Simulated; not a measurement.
**An O vacancy in alpha-quartz SiO2, 71 atoms, charge +2**

Aim: the barrier for an atom's jump, from a relaxed start and a climbing-image band; single points by other levels frame it (PBEsol and HSE06).

Program: an electronic-structure code, PAW, plane waves. These are calculated values, not measurements.

## 1. The starting cell

71 atoms (24 Si, 47 O); a = 9.902 Å, b = 9.902 Å, c = 10.886 Å, α = 90.00°, β = 90.00°, γ = 120.00°. All atoms were shaken off their sites by about 0.02 Å along each axis. Defect site 1: (0.427, 0.294, 0.440).

The runs, in order: (2) PBEsol relaxation at the single k point (¼, ¼, ¼), on 1 × NVIDIA H100 80GB HBM3 with 4 threads of AMD EPYC 7R13; (3) HSE06 single point at the single k point (¼, ¼, ¼), on 1 × NVIDIA H100 80GB HBM3 with 4 threads of AMD EPYC 7R13; (4) PBEsol band at the single k point (¼, ¼, ¼), on 1 × NVIDIA H100 80GB HBM3 with 4 threads of AMD EPYC 7R13; (5) HSE06 single point at the single k point (¼, ¼, ¼), on 1 × NVIDIA H100 80GB HBM3 with 4 threads of AMD EPYC 7R13.

## 2. PBEsol relaxation in the fixed cell

Contents of in.yaml:

```yaml
crystal:
  lattice:
    - [9.901639, 0.000000, 0.000000]
    - [-4.950819, 8.575071, 0.000000]
    - [0.000000, 0.000000, 10.885880]
  atoms:
    - { symbol: Si, position: [0.236651, 0.995302, 0.166996] }
    - { symbol: Si, position: [0.236116, 0.003719, 0.665207] }
    - { symbol: Si, position: [0.235018, 0.498193, 0.165475] }
    - { symbol: Si, position: [0.236601, 0.499805, 0.665545] }
    - { symbol: Si, position: [0.731405, 0.997283, 0.166321] }
    - { symbol: Si, position: [0.732944, 0.996723, 0.665057] }
    - { symbol: Si, position: [0.734860, 0.499086, 0.165039] }
    - { symbol: Si, position: [0.737231, 0.500820, 0.667653] }
    - { symbol: Si, position: [0.001434, 0.234440, 0.335838] }
    - { symbol: Si, position: [0.002226, 0.236054, 0.836150] }
    - { symbol: Si, position: [0.997445, 0.731894, 0.333682] }
    - { symbol: Si, position: [0.995850, 0.734268, 0.833086] }
    - { symbol: Si, position: [0.500900, 0.234923, 0.330289] }
    - { symbol: Si, position: [0.500953, 0.237958, 0.832834] }
    - { symbol: Si, position: [0.500648, 0.737696, 0.333603] }
    - { symbol: Si, position: [0.503014, 0.733913, 0.834676] }
    - { symbol: Si, position: [0.262018, 0.263520, 0.997418] }
    - { symbol: Si, position: [0.263926, 0.261658, 0.497882] }
    - { symbol: Si, position: [0.262281, 0.763754, 0.997838] }
    - { symbol: Si, position: [0.264359, 0.766169, 0.500991] }
    - { symbol: Si, position: [0.764474, 0.267092, 0.001033] }
    - { symbol: Si, position: [0.766658, 0.260753, 0.502407] }
    - { symbol: Si, position: [0.771511, 0.769255, 0.999053] }
    - { symbol: Si, position: [0.766337, 0.762210, 0.502070] }
    - { symbol: O, position: [0.206211, 0.133116, 0.106413] }
    - { symbol: O, position: [0.206029, 0.132630, 0.604933] }
    - { symbol: O, position: [0.212169, 0.630853, 0.106756] }
    - { symbol: O, position: [0.200283, 0.630894, 0.605827] }
    - { symbol: O, position: [0.707574, 0.136487, 0.107541] }
    - { symbol: O, position: [0.706237, 0.134442, 0.603464] }
    - { symbol: O, position: [0.707328, 0.632961, 0.108311] }
    - { symbol: O, position: [0.708350, 0.634316, 0.610510] }
    - { symbol: O, position: [0.365631, 0.072202, 0.272969] }
    - { symbol: O, position: [0.362254, 0.069446, 0.775111] }
    - { symbol: O, position: [0.365215, 0.572999, 0.275778] }
    - { symbol: O, position: [0.369093, 0.571222, 0.777982] }
    - { symbol: O, position: [0.863919, 0.079934, 0.274617] }
    - { symbol: O, position: [0.864333, 0.076481, 0.772169] }
    - { symbol: O, position: [0.864699, 0.576064, 0.277136] }
    - { symbol: O, position: [0.865248, 0.575335, 0.777954] }
    - { symbol: O, position: [0.424305, 0.294550, 0.938371] }
    - { symbol: O, position: [0.426970, 0.794430, 0.438440] }
    - { symbol: O, position: [0.427496, 0.793197, 0.939106] }
    - { symbol: O, position: [0.926477, 0.290218, 0.439882] }
    - { symbol: O, position: [0.923534, 0.287738, 0.940263] }
    - { symbol: O, position: [0.926521, 0.792891, 0.441742] }
    - { symbol: O, position: [0.928174, 0.795204, 0.942209] }
    - { symbol: O, position: [0.135009, 0.208966, 0.396803] }
    - { symbol: O, position: [0.131174, 0.202977, 0.891072] }
    - { symbol: O, position: [0.137024, 0.706863, 0.393195] }
    - { symbol: O, position: [0.131813, 0.704889, 0.892604] }
    - { symbol: O, position: [0.635201, 0.207368, 0.392933] }
    - { symbol: O, position: [0.631848, 0.206658, 0.892665] }
    - { symbol: O, position: [0.636897, 0.708777, 0.394062] }
    - { symbol: O, position: [0.632310, 0.707044, 0.894225] }
    - { symbol: O, position: [0.072949, 0.370651, 0.227228] }
    - { symbol: O, position: [0.076990, 0.369712, 0.724094] }
    - { symbol: O, position: [0.071262, 0.869999, 0.227484] }
    - { symbol: O, position: [0.073704, 0.871665, 0.724382] }
    - { symbol: O, position: [0.573689, 0.368988, 0.224193] }
    - { symbol: O, position: [0.570696, 0.363546, 0.726716] }
    - { symbol: O, position: [0.576188, 0.867986, 0.224039] }
    - { symbol: O, position: [0.577783, 0.868214, 0.727549] }
    - { symbol: O, position: [0.295502, 0.426634, 0.060158] }
    - { symbol: O, position: [0.295013, 0.426547, 0.560259] }
    - { symbol: O, position: [0.294886, 0.927697, 0.060805] }
    - { symbol: O, position: [0.297422, 0.931442, 0.560643] }
    - { symbol: O, position: [0.792351, 0.423723, 0.059205] }
    - { symbol: O, position: [0.796713, 0.431571, 0.561549] }
    - { symbol: O, position: [0.788904, 0.923059, 0.059539] }
    - { symbol: O, position: [0.792178, 0.927625, 0.558262] }
  symmetry: { detect: false }
kpoints:
  mp_grid: { grid: [1, 1, 1], shift: [0.25, 0.25, 0.25] }
hamiltonian:
  xc: pbesol
total_charge: 2
scf:
  occupations: { method: fermi_dirac, width: 0.01 }
relax:
  f_tol: 0.03
  max_steps: 80
  escape_saddle: false
  adjacent_minimum: "off"
output:
  forces: true
  eigenvalues: true
  populations: true
  charged_corrections: { epsilon: 4.5 }
```

On the command line:

```
$ dft run in.yaml --threads 4 --pin off --max-ram 38950MiB --runs-dir r --events-out ev --progress --plain --backend cuda --devices 0, --max-vram 37GiB
```

Standard output:

```text
Pseudopotentials: kind: paw
Functional definition: PBEsol
  exchange = pbesol_x
  correlation = pbesol_c
Crystal: 71 atoms, lattice volume = 924.290 Å³
Basis set: ecut = 420 eV, 18049 PW (Γ), exchange–correlation on 144×144×150 points (8 copies of the dense FFT grid, shifted against one another)
Bands: 259, of which v1, the nominal top of the filled ones, is band 188 counted from 1 (187 counted from 0)
Symmetry: 1 space group operations
k-points: 1
Non-local potential: Si, projectors of the file, l = 0: 2, l = 1: 2, l = 2: 2
Non-local potential: O, projectors of the file, l = 0: 2, l = 1: 2, l = 2: 1
PAW form: soft (Blöchl's): semilocal exchange-correlation on the pseudo side does not see the compensation charge
PAW frozen core: Si, regenerated for the run's functional, and the local potential with it (the file was generated under x = pbe(κ = 0.804, μ = 0.2195149727645171), c = pbe(β = 0.06672455060314922))
PAW frozen core: O, regenerated for the run's functional, and the local potential with it (the file was generated under x = pbe(κ = 0.804, μ = 0.2195149727645171), c = pbe(β = 0.06672455060314922))
PAW one-centre angular grid: Si, 110 points (default); XC on 64 Gauss nodes
PAW one-centre angular grid: O, 110 points (default); XC on 64 Gauss nodes
Initial density: superposition of atomic densities (neutral atoms scaled as one to the charged cell's electrons: chi_scale 0, normalization atom), corrected by the library's trained network
Initial wavefunctions: pseudopotential atomic-orbital guess
Functional: x = pbesol(κ = 0.804, μ = 0.12345679012345678), c = pbesol(β = 0.046)
SCF iter   1: F=—  HF=-41360.949447 eV  |F-HF|=—  |Δ(HF+E_count)|=         —  Δρ=1.46e-2  dr2=9.33e0  ethr=1.77e-3  ⟨swp⟩=7.0  Hψ=1282  notcnv=0  defer=34
preconditioner: auto → Resta (q_TF=auto, 2.348 Å⁻¹)  ε∞=3.1  [insulator: Δε(μ)=1.981 eV  Ē_g=16.491 eV  σ=0.010 eV  W_gap=1.00  n_scr=212 (ndim 8)  ℏωp=23.7 eV  f_vac=0.118  D(μ)=0.00/eV (n_scr^D=0)  ε∞_Penn≈3.1]
SCF iter   2: F=—  HF=-41358.401675 eV  |F-HF|=—  |Δ(HF+E_count)|=    2.55e0  Δρ=6.92e-3  dr2=1.08e0  ethr=1.77e-3  ⟨swp⟩=3.0  Hψ=400  notcnv=0  defer=67
SCF iter   3: F=—  HF=-41359.065114 eV  |F-HF|=—  |Δ(HF+E_count)|=   6.63e-1  Δρ=1.85e-2  dr2=8.33e0  ethr=2.86e-4  ⟨swp⟩=4.0  Hψ=402  notcnv=0  defer=66  recentre
SCF iter   4: F=—  HF=-41358.331088 eV  |F-HF|=—  |Δ(HF+E_count)|=   7.34e-1  Δρ=8.07e-3  dr2=1.28e0  ethr=2.86e-4  ⟨swp⟩=3.0  Hψ=306  notcnv=0  defer=66
SCF iter   5: F=—  HF=-41358.497326 eV  |F-HF|=—  |Δ(HF+E_count)|=   1.66e-1  Δρ=8.39e-3  dr2=1.99e0  ethr=2.86e-4  ⟨swp⟩=3.0  Hψ=312  notcnv=0  defer=63
SCF iter   6: F=—  HF=-41358.358300 eV  |F-HF|=—  |Δ(HF+E_count)|=   1.39e-1  Δρ=6.19e-3  dr2=1.16e0  ethr=2.86e-4  ⟨swp⟩=2.0  Hψ=201  notcnv=0  defer=63
SCF iter   7: F=—  HF=-41358.281077 eV  |F-HF|=—  |Δ(HF+E_count)|=   7.72e-2  Δρ=2.39e-3  dr2=8.96e-2  ethr=2.86e-4  ⟨swp⟩=2.0  Hψ=200  notcnv=0  defer=63
SCF iter   8: F=—  HF=-41358.290846 eV  |F-HF|=—  |Δ(HF+E_count)|=   9.77e-3  Δρ=4.11e-3  dr2=5.00e-1  ethr=2.38e-5  ⟨swp⟩=2.0  Hψ=305  notcnv=0  defer=63
SCF iter   9: F=—  HF=-41358.275830 eV  |F-HF|=—  |Δ(HF+E_count)|=   1.50e-2  Δρ=2.46e-3  dr2=1.40e-1  ethr=2.38e-5  ⟨swp⟩=2.0  Hψ=203  notcnv=0  defer=63
SCF iter  10: F=—  HF=-41358.272218 eV  |F-HF|=—  |Δ(HF+E_count)|=   3.61e-3  Δρ=1.45e-3  dr2=4.31e-2  ethr=2.38e-5  ⟨swp⟩=1.0  Hψ=196  notcnv=0  defer=63
SCF iter  11: F=—  HF=-41358.275966 eV  |F-HF|=—  |Δ(HF+E_count)|=   3.75e-3  Δρ=2.88e-3  dr2=2.64e-1  ethr=1.15e-5  ⟨swp⟩=2.0  Hψ=205  notcnv=0  defer=63  recentre
SCF iter  12: F=—  HF=-41358.273257 eV  |F-HF|=—  |Δ(HF+E_count)|=   2.71e-3  Δρ=3.31e-3  dr2=2.95e-1  ethr=1.15e-5  ⟨swp⟩=2.0  Hψ=203  notcnv=0  defer=63
SCF iter  13: F=—  HF=-41358.268676 eV  |F-HF|=—  |Δ(HF+E_count)|=   4.58e-3  Δρ=5.86e-4  dr2=9.40e-3  ethr=1.15e-5  ⟨swp⟩=2.0  Hψ=199  notcnv=0  defer=63
SCF iter  14: F=—  HF=-41358.269757 eV  |F-HF|=—  |Δ(HF+E_count)|=   1.08e-3  Δρ=4.10e-4  dr2=5.03e-3  ethr=2.50e-6  ⟨swp⟩=1.0  Hψ=259  notcnv=0  defer=63
SCF iter  15: F=—  HF=-41358.269693 eV  |F-HF|=—  |Δ(HF+E_count)|=   6.39e-5  Δρ=2.64e-4  dr2=2.17e-3  ethr=1.34e-6  ⟨swp⟩=1.0  Hψ=196  notcnv=0  defer=63
SCF iter  16: F=—  HF=-41358.269670 eV  |F-HF|=—  |Δ(HF+E_count)|=   2.27e-5  Δρ=1.71e-4  dr2=8.19e-4  ethr=5.78e-7  ⟨swp⟩=1.0  Hψ=196  notcnv=0  defer=63
SCF iter  17: F=—  HF=-41358.269654 eV  |F-HF|=—  |Δ(HF+E_count)|=   1.64e-5  Δρ=3.50e-5  dr2=3.42e-5  ethr=2.18e-7  ⟨swp⟩=1.0  Hψ=196  notcnv=0  defer=63
SCF iter  18: F=-41358.269645 eV  HF=-41358.269654 eV  |F-HF|=8.88e-6  |Δ(HF+E_count)|=   3.09e-7  Δρ=1.91e-5  dr2=1.00e-5  ethr=5.98e-9  ⟨swp⟩=15.0  Hψ=1470  notcnv=0
SCF 1 converged in 18 iterations: F = -41358.269645 eV  dr2 = 1.00e-5
relax step   1: F+E_penalty+E_count = -41358.26964477 eV  Δ(F+E_penalty+E_count) = +0.000e0 eV  max|allowed force component| = 3.166e0 eV/Å  Δτ_max = 0.0000 Å  (18 SCF iters, dr2 threshold 2.25e-5 eV, accepted)
Initial density: handed on by an earlier stage of this run
Initial wavefunctions: those handed on with the density
[... from here the SCF cycle lines were not kept, up to the last twenty ...]
preconditioner: auto → Resta (q_TF=auto, 2.348 Å⁻¹)  ε∞=3.1  [insulator: Δε(μ)=0.308 eV  Ē_g=16.416 eV  σ=0.010 eV  W_gap=1.00  n_scr=212 (ndim 8)  ℏωp=23.7 eV  f_vac=0.117  D(μ)=0.00/eV (n_scr^D=0)  ε∞_Penn≈3.1]
preconditioner: auto → LDOS  [insulator: Δε(μ)=0.053 eV  Ē_g=16.395 eV  σ=0.010 eV  W_gap=0.87  n_scr=212 (ndim 8)  ℏωp=23.7 eV  f_vac=0.117  D(μ)=25.21/eV (n_scr^D=162)  ε∞_Penn≈3.1  β→1.0]
relax step   2: F+E_penalty+E_count = -41359.34570752 eV  Δ(F+E_penalty+E_count) = -1.076e0 eV  max|allowed force component| = 2.305e0 eV/Å  Δτ_max = 0.0466 Å  (10 SCF iters, dr2 threshold 1.00e-4 eV, accepted)
preconditioner: auto → Resta (q_TF=auto, 2.348 Å⁻¹)  ε∞=3.1  [insulator: Δε(μ)=1.696 eV  Ē_g=16.467 eV  σ=0.010 eV  W_gap=1.00  n_scr=212 (ndim 8)  ℏωp=23.7 eV  f_vac=0.118  D(μ)=0.00/eV (n_scr^D=0)  ε∞_Penn≈3.1]
relax step   3: F+E_penalty+E_count = -41361.24744303 eV  Δ(F+E_penalty+E_count) = -1.902e0 eV  max|allowed force component| = 2.596e0 eV/Å  Δτ_max = 0.1986 Å  (6 SCF iters, dr2 threshold 1.00e-4 eV, accepted)
[... from here on, the SCF cycles and remarks between the steps are left out ...]
relax step   4: F+E_penalty+E_count = -41362.08774290 eV  Δ(F+E_penalty+E_count) = -8.403e-1 eV  max|allowed force component| = 1.607e0 eV/Å  Δτ_max = 0.2000 Å  (6 SCF iters, dr2 threshold 1.00e-4 eV, accepted)
relax step   5: F+E_penalty+E_count = -41362.69522467 eV  Δ(F+E_penalty+E_count) = -6.075e-1 eV  max|allowed force component| = 6.472e-1 eV/Å  Δτ_max = 0.2000 Å  (6 SCF iters, dr2 threshold 1.00e-4 eV, accepted)
relax step   6: F+E_penalty+E_count = -41362.89772042 eV  Δ(F+E_penalty+E_count) = -2.025e-1 eV  max|allowed force component| = 4.838e-1 eV/Å  Δτ_max = 0.2000 Å  (6 SCF iters, dr2 threshold 6.79e-5 eV, accepted)
relax step   7: F+E_penalty+E_count = -41363.11178690 eV  Δ(F+E_penalty+E_count) = -2.141e-1 eV  max|allowed force component| = 4.259e-1 eV/Å  Δτ_max = 0.1949 Å  (6 SCF iters, dr2 threshold 3.80e-5 eV, accepted)
relax step   8: F+E_penalty+E_count = -41363.37149477 eV  Δ(F+E_penalty+E_count) = -2.597e-1 eV  max|allowed force component| = 6.257e-1 eV/Å  Δτ_max = 0.1966 Å  (6 SCF iters, dr2 threshold 1.00e-4 eV, accepted)
relax step   9: F+E_penalty+E_count = -41363.46721195 eV  Δ(F+E_penalty+E_count) = -9.572e-2 eV  max|allowed force component| = 1.057e0 eV/Å  Δτ_max = 0.1994 Å  (6 SCF iters, dr2 threshold 1.00e-4 eV, accepted)
relax step  10: F+E_penalty+E_count = -41363.63300440 eV  Δ(F+E_penalty+E_count) = -1.658e-1 eV  max|allowed force component| = 1.097e-1 eV/Å  Δτ_max = 0.1687 Å  (6 SCF iters, dr2 threshold 1.00e-4 eV, accepted)
relax step  11: F+E_penalty+E_count = -41363.64766795 eV  Δ(F+E_penalty+E_count) = -1.466e-2 eV  max|allowed force component| = 4.593e-2 eV/Å  Δτ_max = 0.0508 Å  (8 SCF iters, accepted)
SCF iter   1: F=—  HF=-41363.650497 eV  |F-HF|=—  |Δ(HF+E_count)|=         —  Δρ=1.30e-3  dr2=9.37e-3  ethr=2.49e-5  ⟨swp⟩=3.0  Hψ=502  notcnv=0  defer=67
preconditioner: auto → Resta (q_TF=auto, 2.348 Å⁻¹)  ε∞=3.1  [insulator: Δε(μ)=4.713 eV  Ē_g=16.503 eV  σ=0.010 eV  W_gap=1.00  n_scr=212 (ndim 8)  ℏωp=23.7 eV  f_vac=0.132  D(μ)=0.00/eV (n_scr^D=0)  ε∞_Penn≈3.1]
SCF iter   2: F=—  HF=-41363.648347 eV  |F-HF|=—  |Δ(HF+E_count)|=   2.15e-3  Δρ=6.97e-4  dr2=2.68e-3  ethr=2.49e-6  ⟨swp⟩=1.0  Hψ=298  notcnv=0  defer=67
SCF iter   3: F=—  HF=-41363.647945 eV  |F-HF|=—  |Δ(HF+E_count)|=   4.03e-4  Δρ=1.19e-4  dr2=8.32e-5  ethr=7.14e-7  ⟨swp⟩=2.0  Hψ=333  notcnv=0  defer=67
SCF iter   4: F=—  HF=-41363.648702 eV  |F-HF|=—  |Δ(HF+E_count)|=   7.57e-4  Δρ=4.76e-5  dr2=1.43e-5  ethr=2.21e-8  ⟨swp⟩=2.0  Hψ=379  notcnv=0  defer=67
SCF iter   5: F=—  HF=-41363.648703 eV  |F-HF|=—  |Δ(HF+E_count)|=   1.26e-6  Δρ=1.85e-5  dr2=2.48e-6  ethr=3.82e-9  ⟨swp⟩=2.0  Hψ=345  notcnv=0  defer=67
SCF iter   6: F=—  HF=-41363.648704 eV  |F-HF|=—  |Δ(HF+E_count)|=   5.75e-7  Δρ=7.40e-6  dr2=4.26e-7  ethr=6.61e-10  ⟨swp⟩=2.0  Hψ=358  notcnv=0  defer=67
SCF iter   7: F=-41363.648704 eV  HF=-41363.648704 eV  |F-HF|=1.82e-8  |Δ(HF+E_count)|=   2.55e-8  Δρ=1.47e-6  dr2=1.76e-8  ethr=2.66e-11  ⟨swp⟩=12.0  Hψ=1411  notcnv=0
SCF 12 converged in 7 iterations: F = -41363.648704 eV  dr2 = 1.76e-8
relax step  12: F+E_penalty+E_count = -41363.64870371 eV  Δ(F+E_penalty+E_count) = -1.036e-3 eV  max|allowed force component| = 1.486e-2 eV/Å  Δτ_max = 0.0147 Å  (7 SCF iters, accepted)
SCF converged after 7 iterations
Free energy (F): -41363.648704 eV
Harris-Foulkes:  -41363.648704 eV  (|F-HF|=1.82e-8)
Internal energy: -41363.648704 eV  (E = F + TS)
E sigma→0 (E₀):  -41363.648704 eV
Fermi energy:    4.620250 eV
--- Per-component energies (eV) ---
  E_band       = -1748.554980
  E_kinetic    = 9407.258466
  E_local      = -24098.318810  (includes V_loc(G=0)·N_el)
  E_nonlocal   = 2848.484334
  E_hartree    = 8707.898876
  E_xc         = -4743.073735
  E_vxc        = -5527.006567  (∫ρ·V_xc dr)
  E_paw        = -19183.781854  (= ΣΔE_a)
  E_vpaw       = -1794.891492  (= ΣTr[D̂ρ^β])
  E_aug_tail   = 0.121350  (compensation charges beyond the density's cutoff)
  E_ewald      = -14304.653319
  E_core_change = 2.415987  (= ΣΔE_core)
  E_smearing   = -0.000000  (= −TS)
  E_closure    = -0.000000  (closes the sum)
  E_deformation_potential = 23.141600  (in the stress; not in F)
  Σ components = -41363.648704   (vs F -41363.648704, Δ=0.00e0)
--- Forces (eV/Å), atoms counted from 1 ---
  atom   1  Si    -0.00639280     0.00051354     0.00315536
  atom   2  Si     0.00515672     0.00232873     0.00981261
[... 1 atom left out ...]
  atom   4  Si    -0.00744277     0.00585183     0.01038622
[... 4 atoms left out ...]
  atom   9  Si     0.00610382    -0.00056574    -0.01112839
  atom  10  Si     0.00145952    -0.00834462     0.00737639
[... 2 atoms left out ...]
  atom  13  Si     0.00212627     0.00436008     0.00807038
[... 4 atoms left out ...]
  atom  18  Si    -0.00444884    -0.00443867    -0.00345967
[... 3 atoms left out ...]
  atom  22  Si     0.01284215    -0.00401361     0.01475971
  atom  23  Si    -0.00022456    -0.00208352    -0.01099181
[... 2 atoms left out ...]
  atom  26  O     -0.00283471     0.00219359    -0.00833632
[... 6 atoms left out ...]
  atom  33  O     -0.00137048    -0.00227211     0.00184433
[... 10 atoms left out ...]
  atom  44  O     -0.00664035    -0.00024474     0.00981550
[... 3 atoms left out ...]
  atom  48  O     -0.00134930     0.00226901     0.00281050
[... 3 atoms left out ...]
  atom  52  O     -0.00688317    -0.00223404    -0.01486118
[... 7 atoms left out ...]
  atom  60  O      0.00069035    -0.00209396     0.00064402
  atom  61  O      0.00080406     0.00385762    -0.00101362
[... 3 atoms left out ...]
  atom  65  O      0.00038187    -0.00371767    -0.00498915
[... 6 atoms left out ...]
  max |Σ_I F_I| component: 3.23e-5 eV/Å
--- Charged-cell corrections in eV (Makov–Payne, q = +2.000 e, ε = 4.500) ---
  F (periodic)     = -41363.648704  (uncorrected; the corrections below are reported, never added to it)
  E_corr1          = +1.861397  (monopole, q²α_M/2εL)
  F Makov-Payne    = -41361.787307  (F + E_corr1; no measured alignment; for a localised charge, not one spread in a band: unchecked)
--- Band table (eV) ---
  k-point 0: bands = [... 176 lower levels ..., "1.7880", "1.8598", "1.9089", "1.9309", "1.9589", "2.0049", "2.0542", "2.0921", "2.1554", "2.2018", "2.2503", "2.2617", "6.9760", "7.6727", "8.3498", "9.1790", "9.5360", "9.6033", "9.8679", "10.1589", "10.2338", "10.4407", "10.4874", "10.6465", ... 59 higher levels ...]
--- Relaxed structure (12 steps of the walk, 12 accepted, 0 SCFs on fresh bases) ---
  F+E_penalty+E_count = -41363.64870371 eV   max|allowed force component| = 1.486e-2 eV/Å
  atoms:
    - { symbol: Si, position: [0.24600353308707085, 1.0107212552743314, 0.16138987534905788] }
    - { symbol: Si, position: [0.23410967383894202, -0.01319465466139928, 0.6730408302898493] }
[... 10 atoms left out ...]
    - { symbol: Si, position: [0.5813939729003759, 0.19617983947390638, 0.2515305775448859] }
[... 4 atoms left out ...]
    - { symbol: Si, position: [0.1983310049158996, 0.24428171909702528, 0.5233692827704644] }
[... 7 atoms left out ...]
    - { symbol: O, position: [0.20577348933854017, 0.12082523982558772, 0.6057305606168896] }
[... 6 atoms left out ...]
    - { symbol: O, position: [0.4005592647486434, 0.06905423910777045, 0.24924885846344752] }
[... 14 atoms left out ...]
    - { symbol: O, position: [0.14315604011155852, 0.20653698993760533, 0.38527676878348377] }
[... 3 atoms left out ...]
    - { symbol: O, position: [0.6617087829557625, 0.1965018978230549, 0.3786569148329977] }
[... 7 atoms left out ...]
    - { symbol: O, position: [0.6048796481779954, 0.3633200714030735, 0.21306725522125516] }
    - { symbol: O, position: [0.5691359242937437, 0.35233039691094403, 0.7176364753388675] }
[... 3 atoms left out ...]
    - { symbol: O, position: [0.2633810053798362, 0.4133965273013703, 0.5741708511069675] }
[... 6 atoms left out; the next input holds them all, rounded ...]
--- Löwdin populations: 71 sites ---
  site symbol       q [e]
     0     Si      2.2212
     1     Si      2.2043
[... 10 atoms left out ...]
    12     Si      2.2377
[... 4 atoms left out ...]
    17     Si      2.1576
[... 7 atoms left out ...]
    25      O      6.7232
[... 6 atoms left out ...]
    32      O      6.7488
[... 14 atoms left out ...]
    47      O      6.7038
[... 3 atoms left out ...]
    51      O      6.7585
[... 7 atoms left out ...]
    59      O      6.7460
    60      O      6.7685
[... 3 atoms left out ...]
    64      O      6.7202
[... 6 atoms left out ...]
  spilling = 0.013705 (of n_electrons = 376.000000)
```

It took 22 s on 1 × NVIDIA H100 80GB HBM3 with 4 threads of AMD EPYC 7R13, shared host; peak host memory 1.3 GiB.

The walk:

```
accepted step  energy change (eV)  largest force component (eV/Å)  SCF cycles
            1               0.000                           3.166          18
            2              -1.076                           2.305          10
            3              -2.978                           2.596           6
            4              -3.818                           1.607           6
            5              -4.426                           0.647           6
            6              -4.628                           0.484           6
            7              -4.842                           0.426           6
            8              -5.102                           0.626           6
            9              -5.198                           1.057           6
           10              -5.363                           0.110           6
           11              -5.378                           0.046           8
           12              -5.379                           0.015           7
```

Largest shifts, less the median shift:

```
atom  shift (Å)      dx      dy      dz
Si13      1.358   0.991  -0.327  -0.869
Si18      0.637  -0.561  -0.144   0.265
 O33      0.454   0.364  -0.022  -0.270
 O29      0.434  -0.284   0.153   0.291
 O52      0.371   0.319  -0.088  -0.167
 O60      0.367   0.339  -0.043  -0.133
 O45      0.327  -0.015  -0.237   0.225
 O66      0.305  -0.217   0.032  -0.212
```

The shell about the vacant site (Å):

```
atom  before (Å)  after (Å)  own shift (Å)
Si18       1.608      2.252          0.646
 O48       2.619      2.564          0.157
 O26       2.654      2.686          0.116
 O65       2.618      2.840          0.312
 O60       2.669      2.914          0.361
 O33       2.677      2.960          0.445
Si13       1.655      2.996          1.350
 O52       2.649      3.003          0.364
```

Top filled level 2.262 eV, lowest empty level 6.976 eV: 4.71 eV apart at the single k point (¼, ¼, ¼).

[end of part 1 of 4]
